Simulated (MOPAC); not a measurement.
# CH6BNO (SMILES NCBO), step by step

We compute a structure relaxation (singlet CH6BNO, PM7), then vibrational wavenumbers (singlet CH6BNO, PM7), then the charge distribution (singlet CH6BNO, PM7), then the excited states (singlet CH6BNO, INDO/S(6 orbitals)), then a single-point energy (doublet CH6BNO+, PM7), then a geometry optimisation (doublet CH6BNO+, PM7) of CH6BNO. 

The calculation is run with MOPAC 23.2.5.

6 further runs of the same task are left out: 3 that didn't finish, 3 set aside as unsound or not needed.

### 1 The system as given

CH6BNO has 10 atoms, charge 0, and is taken as a singlet. SMILES: `NCBO`. The shape is that of a PBE0-D4/def2-TZVP optimisation. This is a higher conformer, about 21 kJ/mol above the lowest found by a separate search. The run starts from this shape.

Bond lengths: N1–C2 1.481 Å, C2–B3 1.567 Å, B3–O4 1.357 Å, N1–H5 1.013 Å, N1–H6 1.014 Å, C2–H7 1.093 Å, C2–H8 1.093 Å, B3–H9 1.208 Å, O4–H10 0.960 Å. Some angles: N1–C2–B3 107.1°, C2–B3–O4 119.4°, N1–C2–H7 108.1°, N1–C2–H8 107.9°, B3–C2–H7 113.1°, B3–C2–H8 113.6°, C2–N1–H5 110.4°, C2–N1–H6 110.6°, C2–B3–H9 120.9°, O4–B3–H9 119.4°.

### 2 A geometry optimisation at PM7 (run 1)

File mol.mop:

```
PM7 CHARGE=0 CYCLES=300 GNORM=0.1 PRECISE EF THREADS=1 AUX(PRECISION=6)
CH6BNO charge 0
NCBO
N     0.000000  0    0.000000  0    0.000000  0   0   0   0
C     1.481035  1    0.000000  0    0.000000  0   1   0   0
B     1.566914  1  107.089570  1    0.000000  0   2   1   0
O     1.357257  1  119.418110  1 -103.505880  1   3   2   1
H     1.013461  1  110.380800  1   59.021450  1   1   2   3
H     1.013767  1  106.839960  1  120.275210  1   1   5   2
H     1.093451  1  108.140890  1  -63.138280  1   2   1   5
H     1.093335  1  106.857970  1  115.898830  1   2   7   1
H     1.207724  1  119.367700  1 -173.576220  1   3   4   2
H     0.959982  1  113.324380  1   -0.391650  1   4   3   9
```

Started as:

```
mopac mol.mop
```

mol.out:

```text
MOPAC v23.2.5
PM7 CALCULATION RESULTS
[...]
 *  GNORM      - EXIT WHEN GRADIENT NORM DROPS BELOW 0.100
[...]
           Empirical Formula: C H6 N O B  =    10 atoms
      MOLECULAR POINT GROUP   :   C1
[...]
 CYCLE:     1 TIME:   0.000 TIME LEFT:  2.00D  GRAD.:    56.321 HEAT: -62.87599
[...]
 CYCLE:    38 TIME:   0.000 TIME LEFT:  2.00D  GRAD.:     0.084 HEAT: -68.56552
[...]
     SCF FIELD WAS ACHIEVED
[...]
          FINAL HEAT OF FORMATION =        -68.56552 KCAL/MOL =    -286.87814 KJ/MOL
          COSMO AREA              =        103.05 SQUARE ANGSTROMS
          COSMO VOLUME            =         85.61 CUBIC ANGSTROMS
          GRADIENT NORM           =          0.08374          =       0.02648 PER ATOM
          IONIZATION POTENTIAL    =          9.032724 EV
          HOMO LUMO ENERGIES (EV) =         -9.033 -0.266
          NO. OF FILLED LEVELS    =         12
          MOLECULAR WEIGHT        =         58.8745         POINT GROUP:  Cs
[...]
                             CARTESIAN COORDINATES
   1    N        0.000000000     0.000000000     0.000000000
   2    C        1.471656307     0.000000000     0.000000000
   3    B        2.249410975     1.404772967     0.000000000
   4    O        3.631942981     1.307865832    -0.001239003
   5    H       -0.379985402     0.448195319    -0.817237992
   6    H       -0.379974841     0.448939714     0.816814662
   7    H        1.821787292    -0.583951641    -0.883176062
   8    H        1.821476426    -0.583422339     0.883832594
   9    H        1.647349734     2.416806204     0.001823556
  10    H        4.169242800     2.099751677    -0.001596885
           Empirical Formula: C H6 N O B  =    10 atoms
[...]
              NET ATOMIC CHARGES AND DIPOLE CONTRIBUTIONS
  ATOM NO.   TYPE          CHARGE      No. of ELECS.   s-Pop       p-Pop
    1          N          -0.621548        5.6215     1.63503     3.98652
    2          C          -0.219591        4.2196     1.07010     3.14949
    3          B           0.226121        2.7739     0.77067     2.00321
    4          O          -0.572951        6.5730     1.76132     4.81163
    5          H           0.241985        0.7580     0.75802
    6          H           0.241991        0.7580     0.75801
    7          H           0.159772        0.8402     0.84023
    8          H           0.159794        0.8402     0.84021
    9          H           0.040650        0.9594     0.95935
   10          H           0.343777        0.6562     0.65622
 DIPOLE           X         Y         Z       TOTAL
 POINT-CHG.     0.015     2.012     0.001     2.012
 HYBRID         0.681     0.906    -0.002     1.133
 SUM            0.696     2.918    -0.000     3.000
[...]
 * JOB ENDED NORMALLY *
[...]
```

Wall time 0.12 s (1 thread of Arm Neoverse V2, shared host).

Steps, from the record of the run:

```tsv
step	energy from the first frame kept (eV)
0	0.0000
2	-0.1276
4	-0.1627
6	-0.1697
8	-0.1726
10	-0.1766
12	-0.1870
14	-0.2160
16	-0.2355
18	-0.2420
20	-0.2431
22	-0.2441
24	-0.2448
26	-0.2456
28	-0.2465
30	-0.2466
32	-0.2467
34	-0.2467
36	-0.2467
37	-0.2467
```

After the run. Bond lengths: N1–C2 1.472 Å, C2–B3 1.606 Å, B3–O4 1.386 Å, N1–H5 1.007 Å, N1–H6 1.007 Å, C2–H7 1.115 Å, C2–H8 1.115 Å, B3–H9 1.178 Å, O4–H10 0.957 Å. Some angles: N1–C2–B3 119.0°, C2–B3–O4 115.0°, N1–C2–H7 108.3°, N1–C2–H8 108.3°, B3–C2–H7 107.8°, B3–C2–H8 107.8°, C2–N1–H5 112.2°, C2–N1–H6 112.2°, C2–B3–H9 120.3°, O4–B3–H9 124.8°.

### 3 Vibrational wavenumbers at PM7 (run 2)

File job.mop:

```
PM7 THERMO(298,598,100) FORCE AUX(PRECISION=6) THREADS=1
CH6BNO frequencies

N      0.000000 1     0.000000 1     0.000000 1
C      1.471656 1     0.000000 1     0.000000 1
B      2.249411 1     1.404773 1     0.000000 1
O      3.631943 1     1.307866 1    -0.001239 1
H     -0.379985 1     0.448195 1    -0.817238 1
H     -0.379975 1     0.448940 1     0.816815 1
H      1.821787 1    -0.583952 1    -0.883176 1
H      1.821476 1    -0.583422 1     0.883833 1
H      1.647350 1     2.416806 1     0.001824 1
H      4.169243 1     2.099752 1    -0.001597 1
```

Started as:

```
mopac job.mop
```

job.out:

```text
MOPAC v23.2.5
PM7 CALCULATION RESULTS
[...]
           Empirical Formula: C H6 N O B  =    10 atoms
      MOLECULAR POINT GROUP   :   Cs
[...]
 DIPOLE           X         Y         Z       TOTAL
 POINT-CHG.     0.015     2.012     0.001     2.012
 HYBRID         0.681     0.906    -0.002     1.133
 SUM            0.696     2.918    -0.000     3.000
          GRADIENT NORM =   0.14025
[...]
          ZERO POINT ENERGY      45.902 KCAL/MOL
[...]
 FREQUENCY            72.54         N  1 -- C  2         +27.6% (654.2%)      0.0%
[...]
 FREQUENCY           215.20         N  1 -- H  6         +35.0% (244.8%)      3.4%
[...]
 FREQUENCY          2703.67         C  2 -- H  8         +48.2% ( 68.2%)     96.9%
[...]
 FREQUENCY          2746.82         O  4 -- H 10         +99.1% ( 99.6%)     98.6%
[...]
 FREQUENCY          2783.37         N  1 -- H  6         +49.3% ( 71.8%)     97.6%
[...]
 FREQUENCY          2830.55         N  1 -- H  5         +49.5% ( 69.0%)     97.7%
[...]
   TEMP. (K)   PARTITION FUNCTION   H.O.F.    ENTHALPY  HEAT CAPACITY ENTROPY
                                   KCAL/MOL   CAL/MOLE    CAL/K/MOL  CAL/K/MOL
 298.00  VIB.     0.1088D+02                  1783.2787    12.8318    10.7277
         ROT.     0.4348D+05                   888.2803     2.9808    24.2042
         INT.     0.4731D+06                  2671.5590    15.8126    34.9319
         TRA.     0.4367D+27                  1480.4672     4.9680    38.1366
         TOT.                      -68.566    4152.0261    20.7806    73.0686
 298.00  VIB.     0.1088D+02                  1783.2787    12.8318    10.7277
         ROT.     0.4348D+05                   888.2803     2.9808    24.2042
[...]
           FORCE CONSTANT IN CARTESIAN COORDINATES (Millidynes/A)
    ATOM   CHEMICAL       X               Y               Z
   NUMBER   SYMBOL  FORCE CONSTANT  FORCE CONSTANT  FORCE CONSTANT
      1       N        7.662790        3.076262        6.767535
      2       C        7.575782        5.295149        5.950558
      3       B        7.558199        5.886243        1.323814
      4       O        6.524914        3.053649        0.381105
      5       H        1.664279        0.991024        3.250464
      6       H        1.662062        0.988955        3.254750
      7       H        1.202000        1.471008        2.642003
      8       H        1.203727        1.473388        2.637895
      9       H        1.390794        2.967964        0.180292
     10       H        2.090274        2.598991        0.169894
[...]
 * JOB ENDED NORMALLY *
[...]
```

Run time: 0.12 s. Hardware: 1 thread of Arm Neoverse V2, shared host.

### 4 Energy and one-electron properties at PM7 (run 3)

File input.mop:

```
BONDS 1SCF SUPER ESP PM7 AUX(PRECISION=6) THREADS=1
job CH6BNO

N      0.000000 1     0.000000 1     0.000000 1
C      1.471656 1     0.000000 1     0.000000 1
B      2.249411 1     1.404773 1     0.000000 1
O      3.631943 1     1.307866 1    -0.001239 1
H     -0.379985 1     0.448195 1    -0.817238 1
H     -0.379975 1     0.448940 1     0.816815 1
H      1.821787 1    -0.583952 1    -0.883176 1
H      1.821476 1    -0.583422 1     0.883833 1
H      1.647350 1     2.416806 1     0.001824 1
H      4.169243 1     2.099752 1    -0.001597 1
```

Started as:

```
mopac input.mop
```

input.out:

```text
MOPAC v23.2.5
PM7 CALCULATION RESULTS
[...]
           Empirical Formula: C H6 N O B  =    10 atoms
      MOLECULAR POINT GROUP   :   Cs
[...]
     SCF FIELD WAS ACHIEVED
[...]
          FINAL HEAT OF FORMATION =        -68.56553 KCAL/MOL =    -286.87816 KJ/MOL
          COSMO AREA              =        103.05 SQUARE ANGSTROMS
          COSMO VOLUME            =         85.61 CUBIC ANGSTROMS
          IONIZATION POTENTIAL    =          9.032732 EV
          HOMO LUMO ENERGIES (EV) =         -9.033 -0.266
          NO. OF FILLED LEVELS    =         12
          MOLECULAR WEIGHT        =         58.8745         POINT GROUP:  Cs
[...]
                             CARTESIAN COORDINATES
   1    N        0.000000000     0.000000000     0.000000000
   2    C        1.471656000     0.000000000     0.000000000
   3    B        2.249411000     1.404773000     0.000000000
   4    O        3.631943000     1.307866000    -0.001239000
   5    H       -0.379985000     0.448195000    -0.817238000
   6    H       -0.379975000     0.448940000     0.816815000
   7    H        1.821787000    -0.583952000    -0.883176000
   8    H        1.821476000    -0.583422000     0.883833000
   9    H        1.647350000     2.416806000     0.001824000
  10    H        4.169243000     2.099752000    -0.001597000
           Empirical Formula: C H6 N O B  =    10 atoms
[...]
              NET ATOMIC CHARGES AND DIPOLE CONTRIBUTIONS
  ATOM NO.   TYPE          CHARGE      No. of ELECS.   s-Pop       p-Pop
    1          N          -0.621544        5.6215     1.63503     3.98651
    2          C          -0.219584        4.2196     1.07010     3.14948
    3          B           0.226103        2.7739     0.77066     2.00324
    4          O          -0.572939        6.5729     1.76132     4.81162
    5          H           0.241983        0.7580     0.75802
    6          H           0.241990        0.7580     0.75801
    7          H           0.159770        0.8402     0.84023
    8          H           0.159792        0.8402     0.84021
    9          H           0.040654        0.9593     0.95935
   10          H           0.343774        0.6562     0.65623
 DIPOLE           X         Y         Z       TOTAL
 POINT-CHG.     0.015     2.012     0.001     2.012
 HYBRID         0.681     0.906    -0.002     1.133
 SUM            0.696     2.918    -0.000     3.000
[...]
 * JOB ENDED NORMALLY *
[...]
```

Run time: 0.06 s. Hardware: 1 thread of Arm Neoverse V2, shared host.

Atomic charges (e):

```tsv
atom	program's own	ESP
N1	-0.622	-0.982
C2	-0.220	-0.097
B3	+0.226	+0.302
O4	-0.573	-0.568
H5	+0.242	+0.375
H6	+0.242	+0.375
H7	+0.160	+0.155
H8	+0.160	+0.155
H9	+0.041	-0.070
H10	+0.344	+0.356
```

[end of part 1 of 2]
